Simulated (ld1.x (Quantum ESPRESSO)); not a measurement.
**Pseudopotential generation for Eu: ultrasoft, PBE**

Task: generate the file, and judge it by its errors in other configurations, its logarithmic derivatives, its ghosts and its cutoff.

Program: ld1.x (Quantum ESPRESSO) 7.5. Reference atom: PBE, scalar-relativistic, spherical and spin-unpolarised. All values are calculated.

### 1 Settings

The settings as typed:

| Item | Value |
| --- | --- |
| element | europium (Eu, Z = 63) |
| type | ultrasoft |
| frozen core | [Kr] 4d10 |
| valence charge | 17 |
| reference configuration | 4f7 5s2 5p6 5d0 6s0 6p0 (charge +2) |
| partial waves | 5s (bound): rcut 1.75, rcutus 2.20 bohr; 6s (bound, empty): rcut 1.75, rcutus 2.20 bohr; 5p (bound): rcut 2.05, rcutus 2.40 bohr; 6p (bound, empty): rcut 2.05, rcutus 2.40 bohr; 5d (bound, empty): rcut 2.60, rcutus 3.30 bohr; 5d channel at 2.85 Ry: rcut 2.60, rcutus 3.30 bohr; 4f (bound): rcut 1.15, rcutus 1.55 bohr; 4f channel at -0.8 Ry: rcut 1.15, rcutus 1.55 bohr |
| local potential | all-electron potential smoothed inside 2.45 bohr (lloc = -1) |
| core correction | not asked for |
| augmentation charge | PSQ, inside the norm-conserving radii |

The outer shells as boxes (Hund's rule for the drawing; the calculation is spin-unpolarised):

```
[Kr] core
4d [↑↓][↑↓][↑↓][↑↓][↑↓]
4f [↑ ][↑ ][↑ ][↑ ][↑ ][↑ ][↑ ]
5s [↑↓]
5p [↑↓][↑↓][↑↓]
5d [  ][  ][  ][  ][  ]
6s [  ]
6p [  ][  ][  ]
```

An earlier all-electron run gives the scale for the radii.

All-electron outer shells of the reference configuration (PBE, scalar-relativistic, ld1.x):

```tsv
shell	level (eV)	outermost node (bohr)	outermost maximum (bohr)
4p	-271.72	0.30	0.55
4d	-148.25	0.27	0.57
5s	-58.23	0.67	1.23
5p	-37.27	0.72	1.41
4f	-16.15	–	0.60
6s	-13.97	1.64	3.18
5d	-13.62	0.81	2.00
6p	-9.89	1.95	3.88
```

### 2 Generating the potential

File Eu.in:

```
 &input
   title='Eu', zed=63., rel=1, dft='PBE', iswitch=3,
   config='[Xe] 4f7 5d0 6s0 6p0',
   nld=4, rlderiv=3.60, eminld=-6.0, emaxld=5.0, deld=0.02
 /
 &inputp
   pseudotype=3, tm=.true., lloc=-1, rcloc=2.45,
   nlcc=.false.,
   which_augfun='PSQ', rmatch_augfun_nc=.true.,
   file_pseudopw='Eu.UPF', file_wfcaegen='ae.wfc', file_wfcncgen='nc.wfc', file_beta='beta', file_chi='chi', file_wfcusgen='us.wfc'
 /
8
5S  1  0   2.00   0.00  1.75  2.20  0.0
6S  2  0   0.00   0.00  1.75  2.20  0.0
5P  2  1   6.00   0.00  2.05  2.40  0.0
6P  3  1   0.00   0.00  2.05  2.40  0.0
5D  3  2   0.00   0.00  2.60  3.30  0.0
5D  3  2   0.00   2.85  2.60  3.30  0.0
4F  4  3   7.00   0.00  1.15  1.55  0.0
4F  4  3   0.00  -0.80  1.15  1.55  0.0
 &test
   configts(1)='4f7 5s2 5p6 5d0 6s0 6p0'
 /
```

Started as:

```console
$ ld1.x < Eu.in > Eu.out
```

Output in Eu.out (without the banner and most projector matrices):

```text
     Program LD1 v.7.5
     --------------------------- All-electron run ----------------------------

     Eu
     scalar relativistic calculation

     atomic number is 63.00
     dft =PBE   lsd =0 sic =0 latt =0  beta=0.20 tr2=1.0E-14
     Exchange-correlation= PBE
                           (   1   4   3   4   0   0   0)
     mesh =1261 r(mesh) = 100.16965 a.u. xmin = -7.00 dx = 0.01250
     1 Ry =  13.60569312 eV, c = 137.03599908

     n l     nl                  e(Ry)          e(Ha)          e(eV)
     1 0     1S 1( 2.00)     -3556.2312     -1778.1156    -48384.9900
     2 0     2S 1( 2.00)      -584.8002      -292.4001     -7956.6123
     2 1     2P 1( 6.00)      -521.1085      -260.5543     -7090.0429
     3 0     3S 1( 2.00)      -129.4521       -64.7260     -1761.2855
     3 1     3P 1( 6.00)      -109.6341       -54.8171     -1491.6479
     4 0     4S 1( 2.00)       -26.4882       -13.2441      -360.3907
     4 1     4P 1( 6.00)       -19.9714        -9.9857      -271.7244
     3 2     3D 1(10.00)       -83.1548       -41.5774     -1131.3786
     5 0     5S 1( 2.00)        -4.2801        -2.1401       -58.2337
     5 1     5P 1( 6.00)        -2.7391        -1.3695       -37.2667
     4 2     4D 1(10.00)       -10.8960        -5.4480      -148.2482
     4 3     4F 1( 7.00)        -1.1869        -0.5935       -16.1487
     5 2     5D 1( 0.00)        -1.0012        -0.5006       -13.6214
     6 0     6S 1( 0.00)        -1.0265        -0.5132       -13.9657
     6 1     6P 1( 0.00)        -0.7271        -0.3636        -9.8930

     final scf error:  2.2E-15 reached in  30 iterations

     Etot =  -21686.866256 Ry,  -10843.433128 Ha, -295064.847080 eV

     Ekin =   23235.832251 Ry,   11617.916125 Ha,  316139.603060 eV
     Encl =  -52802.471016 Ry,  -26401.235508 Ha, -718414.216775 eV
     Eh   =    8363.211881 Ry,    4181.605940 Ha,  113787.294371 eV
     Exc  =    -483.439372 Ry,    -241.719686 Ha,   -6577.527737 eV

     normalization and overlap integrals

     s(1S/1S) =  1.000000  <r> =   0.0223  <r2> =    0.0007  r(max) =   0.0142
     s(2S/2S) =  1.000000  <r> =   0.0951  <r2> =    0.0107  r(max) =   0.0806
     s(2P/2P) =  1.000000  <r> =   0.0839  <r2> =    0.0086  r(max) =   0.0652
     s(3S/3S) =  1.000000  <r> =   0.2495  <r2> =    0.0711  r(max) =   0.2275
     s(3P/3P) =  1.000000  <r> =   0.2480  <r2> =    0.0713  r(max) =   0.2247
     s(4S/4S) =  1.000000  <r> =   0.5661  <r2> =    0.3616  r(max) =   0.5256
     s(4P/4P) =  1.000000  <r> =   0.5995  <r2> =    0.4087  r(max) =   0.5526
     s(3D/3D) =  1.000000  <r> =   0.2259  <r2> =    0.0600  r(max) =   0.1839
     s(5S/5S) =  1.000000  <r> =   1.3790  <r2> =    2.1392  r(max) =   1.2298
     s(5P/5P) =  1.000000  <r> =   1.6167  <r2> =    2.9656  r(max) =   1.4111
     s(4D/4D) =  1.000000  <r> =   0.6543  <r2> =    0.4970  r(max) =   0.5737
     s(4F/4F) =  1.000000  <r> =   0.9559  <r2> =    1.2388  r(max) =   0.5956
     s(5D/5D) =  1.000000  <r> =   2.5231  <r2> =    7.4329  r(max) =   2.0024
     s(6S/6S) =  1.000000  <r> =   3.5125  <r2> =   13.7671  r(max) =   3.1799
     s(6P/6P) =  1.000000  <r> =   4.2821  <r2> =   20.5142  r(max) =   3.8840

     ------------------------ End of All-electron run ------------------------

     --------------------- Generating US pseudopotential ---------------------

      Generating local potential from pseudized AE potential:
      Matching radius rcloc =   2.4500

      Local pseudo, rcloc= 2.477 Estimated cut-off energy=     3.80 Ry
      Wfc-us  5S rcutus= 2.186  Estimated cut-off energy=    11.51 Ry
      Wfc-us  6S rcutus= 2.186  Estimated cut-off energy=    23.26 Ry
      Wfc-us  5P rcutus= 2.415  Estimated cut-off energy=    14.50 Ry
      Wfc-us  6P rcutus= 2.415  Estimated cut-off energy=    26.70 Ry
      Wfc-us  5D rcutus= 3.260  Estimated cut-off energy=    11.01 Ry
      Wfc-us  5D rcutus= 3.260  Estimated cut-off energy=    13.43 Ry
      Wfc-us  4F rcutus= 1.540  Estimated cut-off energy=    67.00 Ry
      Wfc-us  4F rcutus= 1.540  Estimated cut-off energy=    73.52 Ry

     Q pseudized with Bessel functions
     Expected ecutrho=     420.7947 due to l1=  3   l2=  3

     ------------------- End of pseudopotential generation -------------------

     [... the all-electron block is printed once more ...]


     Computing logarithmic derivative in   3.58097
     Computing logarithmic derivative in   3.58097
     Computing the partial wave expansion
     R is outside the sphere for l=    0 j= 0.00
     R is outside the sphere for l=    0 j= 0.00
     R is outside the sphere for l=    1 j= 0.00
     R is outside the sphere for l=    1 j= 0.00
     R is outside the sphere for l=    2 j= 0.00
     R is outside the sphere for l=    2 j= 0.00
     R is outside the sphere for l=    3 j= 0.00
     R is outside the sphere for l=    3 j= 0.00

     ---------------------- Testing the pseudopotential ----------------------

     Eu
     scalar relativistic calculation

     atomic number is 63.00   valence charge is 17.00
     dft =PBE   lsd =0 sic =0 latt =0  beta=0.20 tr2=1.0E-14
     mesh =1261 r(mesh) = 100.16965 xmin = -7.00 dx = 0.01250

     n l     nl             e AE (Ry)        e PS (Ry)    De AE-PS (Ry)
     4 3     4F   1( 7.00)       -1.18690       -1.18690        0.00000
     1 0     5S   1( 2.00)       -4.28010       -4.28010       -0.00000
     2 1     5P   1( 6.00)       -2.73905       -2.73905       -0.00000
     3 2     5D   1( 0.00)       -1.00115       -1.00115        0.00000
     2 0     6S   1( 0.00)       -1.02646       -1.02646       -0.00000
     3 1     6P   1( 0.00)       -0.72712       -0.72712       -0.00000

     eps = 4.4E-16  iter =  6

     Etot =  -21686.866256 Ry,  -10843.433128 Ha, -295064.847080 eV
     Etotps =  -187.614171 Ry,     -93.807086 Ha,   -2552.620839 eV

     Ekin =      48.842398 Ry,      24.421199 Ha,     664.534673 eV
     Encl =    -382.077624 Ry,    -191.038812 Ha,   -5198.430899 eV
     Ehrt =     160.419213 Ry,      80.209606 Ha,    2182.614581 eV
     Ecxc =     -20.059818 Ry,     -10.029909 Ha,    -272.927729 eV
     Epseu=       5.261660 Ry,       2.630830 Ha,      71.588535 eV

     ---------------------- End of pseudopotential test ----------------------
```

Wall time 2 s (1 thread of Neoverse-V1, shared host). (Generation and the later configuration tests together.)

All-electron and pseudo partial waves u(r) = r·R(r), from the program's wave files:

```csv
r (bohr),6s AE,6s PS
0.165,-0.1270,-0.2215
0.330,0.0973,-0.4127
0.495,0.1818,-0.5491
0.660,-0.0095,-0.6162
0.825,-0.2103,-0.6119
0.990,-0.3118,-0.5449
1.155,-0.3116,-0.4317
1.320,-0.2390,-0.2914
1.485,-0.1253,-0.1421
1.650,0.0051,0.0032
1.815,0.1356,0.1371
1.980,0.2558,0.2565
2.145,0.3604,0.3604
2.310,0.4469,0.4469
2.475,0.5152,0.5152
2.640,0.5661,0.5661
2.805,0.6011,0.6011
2.970,0.6220,0.6220
3.135,0.6306,0.6306
3.300,0.6288,0.6288
3.465,0.6183,0.6183
3.630,0.6006,0.6006
3.795,0.5776,0.5776
3.960,0.5504,0.5504
4.125,0.5204,0.5204
4.290,0.4887,0.4887
```

### 3 Testing the new file in other configurations

File Eu.test.in:

```
 &input
   title='Eu', zed=63., rel=1, dft='PBE', iswitch=2,
   config='[Xe] 4f7 5d0 6s0 6p0'
 /
 &test
   file_pseudo='Eu.UPF', nconf=8,
   configts(1)='4f7 5s2 5p6 5d0 6s0 6p0',
   configts(2)='4f7 5s2 5p6 5d0 6s2 6p0',
   configts(3)='4f7 5s2 5p6 5d0 6s1 6p0',
   configts(4)='4f6 5s2 5p6 5d0 6s0 6p0',
   configts(5)='4f7 5s2 5p6 5d0.5 6s1.5 6p0',
   configts(6)='4f7 5s2 5p6 5d1 6s1 6p0',
   configts(7)='4f5 5s2 5p6 5d0 6s0 6p0',
   configts(8)='4f6 5s2 5p6 5d0 6s2 6p0'
 /
```

Started as:

```console
$ ld1.x < Eu.test.in > Eu.test.out
```

Eu.test.out, the pseudopotential blocks:

```text
     ---------------------- Testing the pseudopotential ----------------------

     Eu
     scalar relativistic calculation

     atomic number is 63.00   valence charge is 17.00
     dft =PBE   lsd =0 sic =0 latt =0  beta=0.20 tr2=1.0E-14
     mesh =1261 r(mesh) = 100.16965 xmin = -7.00 dx = 0.01250

     n l     nl             e AE (Ry)        e PS (Ry)    De AE-PS (Ry)
     4 3     4F   1( 7.00)       -1.18690       -1.18690        0.00000
     1 0     5S   1( 2.00)       -4.28010       -4.28010       -0.00000
     2 1     5P   1( 6.00)       -2.73905       -2.73905       -0.00000
     3 2     5D   1( 0.00)       -1.00115       -1.00115        0.00000
     2 0     6S   1( 0.00)       -1.02646       -1.02646       -0.00000
     3 1     6P   1( 0.00)       -0.72712       -0.72712       -0.00000

     eps = 4.4E-16  iter =  6

     Etot =  -21686.866256 Ry,  -10843.433128 Ha, -295064.847080 eV
     Etotps =  -187.614171 Ry,     -93.807086 Ha,   -2552.620839 eV

     Ekin =      48.842398 Ry,      24.421199 Ha,     664.534673 eV
     Encl =    -382.077624 Ry,    -191.038812 Ha,   -5198.430899 eV
     Ehrt =     160.419213 Ry,      80.209606 Ha,    2182.614581 eV
     Ecxc =     -20.059818 Ry,     -10.029909 Ha,    -272.927729 eV
     Epseu=       5.261660 Ry,       2.630830 Ha,      71.588535 eV

     ---------------------- End of pseudopotential test ----------------------

     ---------------------- Testing the pseudopotential ----------------------

     Eu
     [...]
     n l     nl             e AE (Ry)        e PS (Ry)    De AE-PS (Ry)
     4 3     4F   1( 7.00)       -0.19965       -0.19788       -0.00178
     1 0     5S   1( 2.00)       -3.28277       -3.28337        0.00060
     2 1     5P   1( 6.00)       -1.74730       -1.74811        0.00082
     3 2     5D   1( 0.00)       -0.11443       -0.11452        0.00010
     2 0     6S   1( 2.00)       -0.26626       -0.26621       -0.00005
     3 1     6P   1( 0.00)       -0.08792       -0.08684       -0.00107

     eps = 4.0E-15  iter = 20

     Etot =  -21688.134426 Ry,  -10844.067213 Ha, -295082.101416 eV
     Etotps =  -188.882702 Ry,     -94.441351 Ha,   -2569.880083 eV
     dEtot_ae =      -1.268170 Ry
     dEtot_ps =      -1.268531 Ry,   Delta E=       0.000361 Ry

     [...]
     ---------------------- End of pseudopotential test ----------------------

     ---------------------- Testing the pseudopotential ----------------------

     Eu
     [...]
     n l     nl             e AE (Ry)        e PS (Ry)    De AE-PS (Ry)
     4 3     4F   1( 7.00)       -0.65419       -0.65299       -0.00120
     1 0     5S   1( 2.00)       -3.74202       -3.74210        0.00008
     2 1     5P   1( 6.00)       -2.20537       -2.20563        0.00026
     3 2     5D   1( 0.00)       -0.52385       -0.52380       -0.00005
     2 0     6S   1( 1.00)       -0.62670       -0.62661       -0.00008
     3 1     6P   1( 0.00)       -0.39243       -0.39144       -0.00100

     eps = 7.8E-15  iter = 17

     Etot =  -21687.692061 Ry,  -10843.846031 Ha, -295076.082731 eV
     Etotps =  -188.440222 Ry,     -94.220111 Ha,   -2563.859826 eV
     dEtot_ae =      -0.825805 Ry
     dEtot_ps =      -0.826050 Ry,   Delta E=       0.000245 Ry

     [...]
     ---------------------- End of pseudopotential test ----------------------
```

5 tests gave no usable energy difference (4f6 5s2 5p6 5d0 6s0 6p0; 4f7 5s2 5p6 5d0.5 6s1.5 6p0; 4f7 5s2 5p6 5d1 6s1 6p0; 4f5 5s2 5p6 5d0 6s0 6p0; others); the test run stopped with "negative norm?".

The tests as a table, with energies relative to 4f7 5s2 5p6 5d0 6s0 6p0.

| valence configuration | charge | ΔE all-electron (eV) | error AE − PS (meV) |
| --- | --- | --- | --- |
| 4f7 5s2 5p6 5d0 6s2 6p0 | 0 | -17.254 | +4.9 |
| 4f7 5s2 5p6 5d0 6s1 6p0 | +1 | -11.236 | +3.3 |

### 4 Logarithmic derivatives

Taken from the files of the generation run. The phase is arctan(r·u′/u) with u = r·R, unwrapped, with energies in Ry. A pole is an energy at which the radial function vanishes at the test radius. The pseudo phase is shifted by a multiple of π to meet the all-electron one at the reference energy. Levels narrower than the energy grid can be missing from the poles. Left out: s, p, where the overlap operator is not positive , so their phases aren't trusted. The last column is the largest difference on the grid between −1 and +1 Ry.

| channel | radius (bohr) | reference (Ry) | poles AE | poles PS | window around the reference with phases within 0.05 rad (Ry) | largest difference near zero (rad) |
| --- | --- | --- | --- | --- | --- | --- |
| d | 3.58 | -1.00 | -0.70, 2.75 | -0.70, 2.75 | below 0.6 | 0.082 |
| f | 3.58 | -1.19 | -1.17, 1.40 | -1.17, 1.41 | below 2.7 | 0.002 |

Phases (rad) along the scan:

```csv
E (Ry),d AE,d PS,f AE,f PS
-6.00,1.447,1.447,1.453,1.453
-5.48,1.440,1.440,1.447,1.447
-4.96,1.431,1.431,1.440,1.440
-4.44,1.421,1.421,1.432,1.432
-3.92,1.409,1.408,1.423,1.423
-3.40,1.392,1.391,1.410,1.410
-2.88,1.368,1.367,1.395,1.395
-2.36,1.329,1.329,1.373,1.373
-1.84,1.251,1.250,1.340,1.340
-1.32,0.885,0.882,1.255,1.255
-0.80,-1.485,-1.486,-1.912,-1.912
-0.28,-1.756,-1.760,-2.175,-2.175
0.24,-1.999,-2.014,-3.583,-3.582
0.76,-3.103,-3.185,-4.492,-4.490
1.28,-4.344,-4.356,-4.686,-4.684
1.80,-4.573,-4.575,-4.794,-4.790
2.32,-4.664,-4.665,-4.923,-4.911
2.84,-4.722,-4.722,-5.336,-5.240
3.36,-4.771,-4.771,-7.266,-7.071
3.88,-4.829,-4.831,-7.663,-7.621
4.40,-4.924,-4.935,-7.770,-7.746
4.92,-5.213,-5.309,-7.826,-7.806
```

### 5 Cutoff and ghost test in a Bessel basis

This step uses the generator's waves and projectors in a separate script. Basis: spherical Bessel functions vanishing at 20 bohr, q² up to the cutoff; potential fixed at the reference.

No cutoffs are read. The overlap operator is not positive in s, p (lowest eigenvalue -21.056), so the test is not defined there. The ghost test is not conclusive.

### 6 Results

```
                                                quantity                                                     value
                                                 cutoffs                                            not determined
                                            bound ghosts                                            not determined
                            largest test error (AE − PS)  +4.9 meV, for 4f7 5s2 5p6 5d0 6s2 6p0 (5 tests unsolved)
largest phase difference near zero energy, channels read                                                 0.082 rad
         lowest eigenvalue of the overlap (Bessel basis)                                               -21.056 (p)
               density cutoff estimated by the generator                                                    421 Ry
```

In words: The overlap operator is not positive definite in s, p, so a plane-wave run would break down once the basis is large enough. The worst unpolarised test, 4f7 5s2 5p6 5d0 6s2 6p0, is off by 4.9 meV on 17.3 eV; by total energies transferability rates as very good where solved. The test run broke off, so later configurations gave nothing; the verdict rests on few tests. No cutoffs are read. Ghosts could not be judged. Near zero energy the largest phase difference among the channels read is 0.08 rad, in the d channel.
